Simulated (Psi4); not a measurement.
# C2H7NSi (SMILES C=N[SiH2]C): MP3/6-31G(d) (spherical functions)

What is the vertical singlet–triplet gap of C2H7NSi at MP3/6-31G* (spherical functions)? 

The results are computed with Psi4 1.11.

4 further runs of the same task are left out: 4 set aside as unsound or not needed.

**1. The structure to begin with**

C2H7NSi has 11 atoms, charge 0, and is taken as a singlet. SMILES: `C=N[SiH2]C`. The coordinates come from a PBE0-D4/def2-TZVP relaxation. This is one conformer, not always the lowest.

Bond lengths: C1–N2 1.257 Å, N2–Si3 1.747 Å, Si3–C4 1.862 Å, C1–H5 1.097 Å, C1–H6 1.103 Å, Si3–H7 1.497 Å, Si3–H8 1.486 Å, C4–H9 1.092 Å, C4–H10 1.093 Å, C4–H11 1.092 Å. Some angles: C1–N2–Si3 124.0°, N2–Si3–C4 108.8°, N2–C1–H5 120.4°, N2–C1–H6 124.2°, N2–Si3–H7 110.9°, N2–Si3–H8 106.9°, C4–Si3–H7 110.6°, C4–Si3–H8 110.8°, Si3–C4–H9 110.4°, Si3–C4–H10 110.6°.

**2. The energy at MP3/6-31G(d) (spherical functions)**

Contents of calc.py:

```python
import psi4

psi4.set_memory('1600 MB')
psi4.set_num_threads(1)
psi4.core.set_output_file('c2h7nsi.out', False)

m = psi4.geometry("""
0 1
C     -1.44223898     3.83085280     0.73680422
N     -1.41634973     1.89274969    -0.63570387
Si    -0.71658415    -1.13912691     0.46751824
C      2.01936134    -2.40184190    -1.34775267
H     -1.88537975     5.68618591    -0.07464418
H     -1.03991629     3.82404979     2.78148788
H     -0.14191843    -1.09906471     3.23785674
H     -3.00542043    -2.71119007     0.04421959
H      1.60532234    -2.40033012    -3.36938168
H      2.44303793    -4.33881118    -0.77081929
H      3.70367423    -1.25137664    -1.03084560
units bohr
symmetry c1
no_reorient
no_com
""")

options = {'basis': '6-31G*', 'puream': True, 'e_convergence': 1e-09, 'd_convergence': 1e-08, 'scf_type': 'pk', 'num_frozen_docc': 8, 'mp_type': 'conv'}
psi4.set_options(options)

result, w = psi4.energy('mp3', return_wfn=True)
print(f'mp3 energy: {result:.10f} Eh')
```

Command:

```
python calc.py
```

c2h7nsi.out:

```text
[...]
  Running in c1 symmetry.
[...]
  Nuclear repulsion =  159.522872084711423
[...]
  Multiplicity = 1
[...]
  Nalpha       = 20
  Nbeta        = 20
[...]
    Number of basis functions: 74
[...]
   @RHF iter   1:  -423.05129047590094   -8.90157e-01   6.08825e-03 ADIIS/DIIS
[...]
   @RHF iter  12:  -423.17151255504314   -3.18323e-12   8.09393e-09 DIIS
[...]
    Orbital Energies [Eh]
    ---------------------
    Doubly Occupied:
       1A    -68.763328     2A    -15.546562     3A    -11.291615
       4A    -11.201488     5A     -6.123497     6A     -4.229544
       7A     -4.229116     8A     -4.228595     9A     -1.199993
      10A     -0.947703    11A     -0.835367    12A     -0.706865
      13A     -0.630537    14A     -0.589381    15A     -0.562022
      16A     -0.541910    17A     -0.487440    18A     -0.459929
      19A     -0.425564    20A     -0.385153
[...]
  @RHF Final Energy:  -423.17151255504314
   => Energetics <=
    Nuclear Repulsion Energy =            159.5228720847114232
    One-Electron Energy =                -898.6175530932351876
    Two-Electron Energy =                 315.9231684534806845
    Total Energy =                       -423.1715125550431367
[...]
 Multipole Moments:
 ------------------------------------------------------------------------------------
     Multipole            Electronic (a.u.)      Nuclear  (a.u.)        Total (a.u.)
 ------------------------------------------------------------------------------------
 L = 1.  Multiply by 2.5417464519 to convert [e a0] to [Debye]
 Dipole X            :         15.0887107          -14.8044924            0.2842182
 Dipole Y            :         -3.3675417            3.5849995            0.2174577
 Dipole Z            :          1.2107883           -0.7524890            0.4582994
 Magnitude           :                                                    0.5814690
[...]
	SCS-MP2 Total Energy (a.u.)        :  -423.65981679442655
	SOS-MP2 Total Energy (a.u.)        :  -423.65921829016526
[...]
	SOS-PI-MP2 Total Energy (a.u.)     :  -423.69673411594391
[...]
	MP2 Total Energy (a.u.)            :  -423.66101380294907
[...]
	SCS-MP3 Total Energy (a.u.)        :  -423.66858533197569
[...]
	MP3 Total Energy (a.u.)            :  -423.69608795314554
[...]
```

Standard output:

```text
mp3 energy: -423.6960879531 Eh
```

It took 3.6 s on 1 thread of AMD EPYC 9R45 (Zen 5), shared host; peak memory 0.4 GiB.

**3. The triplet at the same level**

Contents of job.dat:

```
memory 1.6 GB

molecule molecule1 {
  0 3
  C
  N 1 1.256803
  Si 2 1.74701 1 123.96038
  C 3 1.86155 2 108.78747 1 -122.30869
  H 1 1.096953 2 120.43026 3 179.60474
  H 1 1.102753 5 115.35813 2 -179.96466
  H 3 1.497358 2 110.92942 1 -0.39989
  H 3 1.486351 7 108.72147 6 -116.82688
  H 4 1.092006 3 110.4396 8 60.24529
  H 4 1.092748 9 108.39454 3 121.32679
  H 4 1.092326 9 108.28298 10 117.17356
  units angstrom
  symmetry c1
  no_reorient
  no_com
}

set globals {
  basis 6-31G*
  reference uhf
  puream true
  e_convergence 1e-09
  d_convergence 1e-08
  scf_type pk
  num_frozen_docc 8
  maxiter 100
  mp_type conv
}

result, w = energy('mp3', return_wfn=True)
```

Command:

```
psi4 -i job.dat -o job.out -n 1
```

job.out:

```text
[...]
  Running in c1 symmetry.
[...]
  Nuclear repulsion =  159.522883969128202
[...]
  Multiplicity = 3
[...]
  Nalpha       = 21
  Nbeta        = 19
[...]
    Number of basis functions: 74
[...]
   @UHF iter   1:  -422.91849569941098   -7.57361e-01   5.45245e-03 ADIIS/DIIS
[...]
   @UHF iter  20:  -423.05922927390827   -1.93268e-12   5.65534e-09 DIIS
[...]
   @S^2 Observed:                2.017794866E+00
[...]
    Orbital Energies [Eh]
    ---------------------
    Alpha Occupied:
       1A    -68.785815     2A    -15.592348     3A    -11.219339
       4A    -11.205671     5A     -6.143967     6A     -4.251078
       7A     -4.249248     8A     -4.248736     9A     -1.255935
      10A     -0.953977    11A     -0.865129    12A     -0.727366
      13A     -0.649163    14A     -0.610438    15A     -0.585562
      16A     -0.562297    17A     -0.550385    18A     -0.474147
      19A     -0.465162    20A     -0.456152    21A     -0.245565
    Alpha Virtual:
      22A      0.162800    23A      0.185001    24A      0.229387
      25A      0.257868    26A      0.276133    27A      0.289151
[...]
  @UHF Final Energy:  -423.05922927390827
   => Energetics <=
    Nuclear Repulsion Energy =            159.5228839691282019
    One-Electron Energy =                -898.2712401021408368
    Two-Electron Energy =                 315.6891268591043627
    Total Energy =                       -423.0592292739082723
  UHF NO Occupations:
  HONO-2 :   19  A 1.9962340
  HONO-1 :   20  A 1.0000000
[...]
 Multipole Moments:
 ------------------------------------------------------------------------------------
     Multipole            Electronic (a.u.)      Nuclear  (a.u.)        Total (a.u.)
 ------------------------------------------------------------------------------------
 L = 1.  Multiply by 2.5417464519 to convert [e a0] to [Debye]
 Dipole X            :          1.6707251           -1.8983803           -0.2276552
 Dipole Y            :          1.5877428           -1.8842428           -0.2964999
 Dipole Z            :         -0.8560576            1.0319769            0.1759193
 Magnitude           :                                                    0.4131425
[...]
	SCS-MP2 Total Energy (a.u.)        :  -423.50585600969328
	SOS-MP2 Total Energy (a.u.)        :  -423.50508475200036
[...]
	SOS-PI-MP2 Total Energy (a.u.)     :  -423.53938132723823
[...]
	MP2 Total Energy (a.u.)            :  -423.50739852507900
[...]
	SCS-MP3 Total Energy (a.u.)        :  -423.51686493226043
[...]
	MP3 Total Energy (a.u.)            :  -423.55143421534774
[...]
```

It took 6 s on 1 thread of AMD EPYC 9R45 (Zen 5), shared host; peak memory 0.41 GiB.

**4. What came out**

Level: MP3/6-31G* (spherical functions), 8 core orbitals frozen.

| quantity | value |
| --- | --- |
| singlet: total energy | -423.69609 Eh |
| singlet: HOMO energy (Hartree–Fock orbitals) | -10.48 eV |
| singlet: LUMO energy (Hartree–Fock orbitals) | 3.84 eV |
| singlet: HOMO–LUMO gap (Hartree–Fock orbitals) | 14.32 eV |
| singlet: correlation energy (8 core orbitals frozen) | -524.6 mEh |
| triplet: total energy | -423.55143 Eh |
| triplet: HOMO energy (Hartree–Fock orbitals) (highest over α and β) | -6.68 eV |
| triplet: LUMO energy (Hartree–Fock orbitals) (lowest over α and β) | 1.43 eV |
| triplet: correlation energy (8 core orbitals frozen) | -492.2 mEh |
| triplet: ⟨S²⟩ of the reference determinant | 2.018 |
| vertical energy of the triplet above the singlet | 3.936 eV |

What this shows: At this shape the triplet lies 3.94 eV (91 kcal/mol) above the singlet.
